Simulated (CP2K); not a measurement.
# GFN0-xTB run of C3H8Te (SMILES CC(C)[TeH])

Aim: the energy difference between two shapes of C3H8Te at GFN0-xTB, from 2 runs. 

The calculation is run with CP2K 2026.2.

### 1 The structure to begin with

C3H8Te has 12 atoms, charge 0, and is taken as a singlet. SMILES: `CC(C)[TeH]`. The shape is that of a PBE0-D4/def2-TZVP optimisation. This is one conformer, not always the lowest.

Bond lengths: C1–C2 1.516 Å, C2–C3 1.513 Å, C2–Te4 2.171 Å, C1–H5 1.092 Å, C1–H6 1.094 Å, C1–H7 1.095 Å, C2–H8 1.091 Å, C3–H9 1.093 Å, C3–H10 1.091 Å, C3–H11 1.097 Å, Te4–H12 1.659 Å. Some angles: C1–C2–C3 112.6°, C1–C2–Te4 107.5°, C3–C2–Te4 111.6°, C1–C2–H8 109.7°, C3–C2–H8 110.4°, Te4–C2–H8 104.6°, C2–C1–H5 112.2°, C2–C1–H6 111.3°, C2–C1–H7 109.8°, C2–C3–H9 111.1°.

### 2 Energy and gradient at GFN0-xTB

job.py reads:

```python
import numpy as np
from ase import Atoms
from ase.calculators.cp2k import CP2K

atoms = Atoms(['C', 'C', 'C', 'Te', 'H', 'H', 'H', 'H', 'H', 'H', 'H', 'H'],
              positions=[(-0.017800, 0.784000, -1.235700),
                         (0.062100, -0.336600, -0.217200),
                         (0.596700, 0.130200, 1.119500),
                         (-1.924600, -1.192400, -0.030700),
                         (-0.376900, 0.434100, -2.206000),
                         (-0.680400, 1.584100, -0.893700),
                         (0.975100, 1.220700, -1.384500),
                         (0.676400, -1.148500, -0.609900),
                         (-0.039800, 0.908700, 1.546900),
                         (0.661300, -0.685200, 1.841800),
                         (1.603100, 0.546700, 0.991900),
                         (-1.458300, -2.300900, 1.111600)])
atoms.set_cell([19.5, 19.9, 20.0])
atoms.center()
inp = """
&FORCE_EVAL
 METHOD QS
 &DFT
  &QS
   METHOD XTB
   EPS_DEFAULT 1.0E-10
   &XTB
    GFN_TYPE 0
    CHECK_ATOMIC_CHARGES F
   &END XTB
  &END QS
  &POISSON
   PERIODIC NONE
   POISSON_SOLVER ANALYTIC
  &END POISSON
  &SCF
   SCF_GUESS ATOMIC
   EPS_SCF 1.0E-07
   MAX_SCF 150
   ADDED_MOS 2
   &DIAGONALIZATION
    ALGORITHM STANDARD
   &END DIAGONALIZATION
   &MIXING
    METHOD DIRECT_P_MIXING
    ALPHA 0.4
   &END MIXING
  &END SCF
  &PRINT
   &MOMENTS
    PERIODIC F
    REFERENCE COM
    MAX_MOMENT 1
   &END MOMENTS
   &MO ON
    ENERGIES T
    OCCUPATION_NUMBERS T
    NDIGITS 6
    &EACH
     QS_SCF 0
    &END EACH
    ADD_LAST NUMERIC
   &END MO
   &HIRSHFELD OFF
   &END HIRSHFELD
  &END PRINT
 &END DFT
 &SUBSYS
 &END SUBSYS
&END FORCE_EVAL
"""
calculator = CP2K(command="cp2k.psmp -s", label="calc", inp=inp, basis_set=None, basis_set_file=None, potential_file=None, pseudo_potential=None, xc=None, cutoff=None, max_scf=None, charge=None, uks=False,
            force_eval_method=None, print_level="LOW", poisson_solver=None, stress_tensor=False)
atoms.calc = calculator
print("E / eV:", round(atoms.get_potential_energy(), 6))
forces = atoms.get_forces()
print(np.array2string(forces, precision=5, suppress_small=True))
print("largest force / (eV/A): %.4f" % np.linalg.norm(forces, axis=1).max())
```

The run is started by

```
$ OMP_NUM_THREADS=1 python job.py
```

The log of the run:

```text
E / eV: -379.376116
[[ 0.19657  0.28681 -0.04924]
 [ 0.03175 -0.13409 -0.08541]
 [ 0.22201  0.20137  0.0768 ]
 [-0.27335 -0.43347  0.37896]
 [-0.00529 -0.09085  0.08832]
 [ 0.00522 -0.09174  0.0653 ]
 [-0.03861 -0.08341  0.05183]
 [ 0.14806  0.14395  0.03952]
 [-0.01926 -0.00049 -0.09289]
 [-0.04187 -0.06748 -0.10189]
 [-0.12211 -0.04816 -0.05054]
 [-0.10312  0.31756 -0.32075]]
largest force / (eV/A): 0.6374
```

calc.out:

```text
CP2K| version string:                                       CP2K version 2026.2
 CP2K| Input file name                                                  calc.inp

 GLOBAL| Basis set file name                                           BASIS_SET
 GLOBAL| Potential file name                                           POTENTIAL
 GLOBAL| Coordinate file name                                      __STD_INPUT__
 GLOBAL| Method name                                                        CP2K
 GLOBAL| Project name                                                       calc
 GLOBAL| Run type                                                   ENERGY_FORCE
 GLOBAL| FFT library                                                       FFTW3
 GLOBAL| Diagonalization library                                       ScaLAPACK
 GLOBAL| Global print level                                                  LOW
 GLOBAL| Total number of message passing processes                             1
 GLOBAL| Number of threads for this process                                    1
 GLOBAL| CPU model name           Intel(R) Xeon(R) Platinum 8259CL CPU @ 2.50GHz

 GENERATE|  Preliminary Number of Bonds generated:                             0
 GENERATE|  Achieved consistency in connectivity generation.

[... 3 lines left out ...]
 *** WARNING in qs_kind_types.F:2330 :: Information provided in the input ***
[... 43 lines left out ...]
  Core Hamiltonian energy:                                    -14.09724980324894
[... 1 line left out ...]
  SRB Correction energy:                                        0.00000000000000
[... 1 line left out ...]
  Dispersion energy:                                           -0.00303098801772
[... 3 lines left out ...]
 TB_DIPOLE| Dipole type                                             non-periodic
[... 1 line left out ...]
 TB_DIPOLE| Moment [a.u.]           0.70566782       0.34925888      -0.04906264
[... 1 line left out ...]
 TB_DIPOLE| Derivative [a.u.]       0.00000000       0.00000000       0.00000000
[... 42 lines left out ...]
 -------------------------------------------------------------------------------
```

Wall time 2.5 s (1 thread of Intel Xeon Platinum 8259CL at 2.50GHz (Skylake/Cascade Lake), shared host); peak memory 0.19 GiB.

### 3 The distorted shape, same level

cp2k_ase.py reads:

```python
import numpy as np
from ase import Atoms
from ase.calculators.cp2k import CP2K

atoms = Atoms(['C', 'C', 'C', 'Te', 'H', 'H', 'H', 'H', 'H', 'H', 'H', 'H'],
              positions=[(-0.010031, 0.814487, -1.246534),
                         (0.061402, -0.375588, -0.225120),
                         (0.589249, 0.131250, 1.112466),
                         (-1.938802, -1.210433, -0.025435),
                         (-0.400627, 0.464828, -2.236540),
                         (-0.675828, 1.539443, -0.906842),
                         (0.952192, 1.241422, -1.383313),
                         (0.695539, -1.136454, -0.595256),
                         (-0.053267, 0.919328, 1.534987),
                         (0.648824, -0.659637, 1.845593),
                         (1.610796, 0.562152, 0.985277),
                         (-1.480756, -2.296711, 1.108983)])
atoms.set_cell([19.5, 19.8, 20.1])
atoms.center()
cp2k_input = """
&FORCE_EVAL
   METHOD QS
   &DFT
      CHARGE 0
      MULTIPLICITY 1
      &QS
         METHOD XTB
         EPS_DEFAULT 1.0E-10
         &XTB
            GFN_TYPE 0
            CHECK_ATOMIC_CHARGES F
         &END XTB
      &END QS
      &POISSON
         PERIODIC NONE
         POISSON_SOLVER ANALYTIC
      &END POISSON
      &SCF
         SCF_GUESS ATOMIC
         EPS_SCF 1.0E-07
         MAX_SCF 150
         ADDED_MOS 2
         &DIAGONALIZATION
            ALGORITHM STANDARD
         &END DIAGONALIZATION
         &MIXING
            METHOD DIRECT_P_MIXING
            ALPHA 0.4
         &END MIXING
      &END SCF
      &PRINT
         &MOMENTS
            PERIODIC F
            REFERENCE COM
            MAX_MOMENT 1
         &END MOMENTS
         &MO ON
            ENERGIES T
            OCCUPATION_NUMBERS T
            NDIGITS 6
            &EACH
               QS_SCF 0
            &END EACH
            ADD_LAST NUMERIC
         &END MO
         &HIRSHFELD OFF
         &END HIRSHFELD
      &END PRINT
   &END DFT
   &SUBSYS
   &END SUBSYS
&END FORCE_EVAL
"""
cp2k = CP2K(command="cp2k.psmp -s", label="run", inp=cp2k_input, basis_set=None, basis_set_file=None, potential_file=None, pseudo_potential=None, xc=None, cutoff=None, max_scf=None, charge=None, uks=False,
            force_eval_method=None, print_level="LOW", poisson_solver=None, stress_tensor=False)
atoms.calc = cp2k
print("E / eV:", round(atoms.get_potential_energy(), 6))
forces = atoms.get_forces()
print(np.array2string(forces, precision=5, suppress_small=True))
print("largest force / (eV/A): %.4f" % np.linalg.norm(forces, axis=1).max())
```

The run is started by

```
$ OMP_NUM_THREADS=1 python cp2k_ase.py
```

The log of the run:

```text
E / eV: -379.251948
[[-0.18571 -2.63999 -0.67093]
 [-0.51798  1.81186  0.02702]
 [ 0.42221  0.71544 -0.17346]
 [-0.10481 -0.12559  0.05666]
 [ 0.42703  0.09365  0.72671]
 [-1.15475  1.354    0.79799]
 [ 0.94653  0.29053 -0.08714]
 [ 0.68419 -0.74826 -0.43947]
 [ 0.11293 -0.17748 -0.27415]
 [ 0.03368 -0.36519  0.14432]
 [-0.66164 -0.30113 -0.02167]
 [-0.00169  0.09215 -0.08586]]
largest force / (eV/A): 2.7302
```

run.out:

```text
CP2K| version string:                                       CP2K version 2026.2
 CP2K| Input file name                                                   run.inp

 GLOBAL| Basis set file name                                           BASIS_SET
 GLOBAL| Potential file name                                           POTENTIAL
 GLOBAL| Coordinate file name                                      __STD_INPUT__
 GLOBAL| Method name                                                        CP2K
 GLOBAL| Project name                                                        run
 GLOBAL| Run type                                                   ENERGY_FORCE
 GLOBAL| FFT library                                                       FFTW3
 GLOBAL| Diagonalization library                                       ScaLAPACK
 GLOBAL| Global print level                                                  LOW
 GLOBAL| Total number of message passing processes                             1
 GLOBAL| Number of threads for this process                                    1
 GLOBAL| CPU model name           Intel(R) Xeon(R) Platinum 8259CL CPU @ 2.50GHz

 GENERATE|  Preliminary Number of Bonds generated:                             0
 GENERATE|  Achieved consistency in connectivity generation.

[... 3 lines left out ...]
 *** WARNING in qs_kind_types.F:2330 :: Information provided in the input ***
[... 43 lines left out ...]
  Core Hamiltonian energy:                                    -14.10228130102091
[... 1 line left out ...]
  SRB Correction energy:                                        0.00000000000000
[... 1 line left out ...]
  Dispersion energy:                                           -0.00301413284872
[... 3 lines left out ...]
 TB_DIPOLE| Dipole type                                             non-periodic
[... 1 line left out ...]
 TB_DIPOLE| Moment [a.u.]           0.66641578       0.30418243      -0.02140241
[... 1 line left out ...]
 TB_DIPOLE| Derivative [a.u.]       0.00000000       0.00000000       0.00000000
[... 42 lines left out ...]
 -------------------------------------------------------------------------------
```

It took 2.4 s on 1 thread of Intel Xeon Platinum 8259CL at 2.50GHz (Skylake/Cascade Lake), shared host; peak memory 0.19 GiB.

### 4 Summary of results

At GFN0-xTB:

| quantity | value |
| --- | --- |
| first shape: total energy | -13.94182 Eh |
| first shape: dipole moment (from atomic charges alone) | 2.01 D |
| first shape: HOMO energy | -11.09 eV |
| first shape: LUMO energy | -7.54 eV |
| first shape: HOMO–LUMO gap | 3.55 eV |
| first shape: dispersion energy | -7.96 kJ/mol |
| distorted shape: total energy | -13.93725 Eh |
| distorted shape: dipole moment (from atomic charges alone) | 1.86 D |
| distorted shape: HOMO energy | -11.10 eV |
| distorted shape: LUMO energy | -7.56 eV |
| distorted shape: HOMO–LUMO gap | 3.54 eV |
| distorted shape: dispersion energy | -7.91 kJ/mol |
| energy change with the atoms displaced | 0.124 eV |

In words: With the atoms displaced the energy rises by 0.12 eV (12.0 kJ/mol). The first shape isn't relaxed at this level, so the change isn't measured from a minimum. The dipole (first shape) comes from point charges on the atoms alone, without atomic dipoles, so it is partial. The dipole (distorted shape) comes from point charges on the atoms alone, without atomic dipoles, so it is partial.
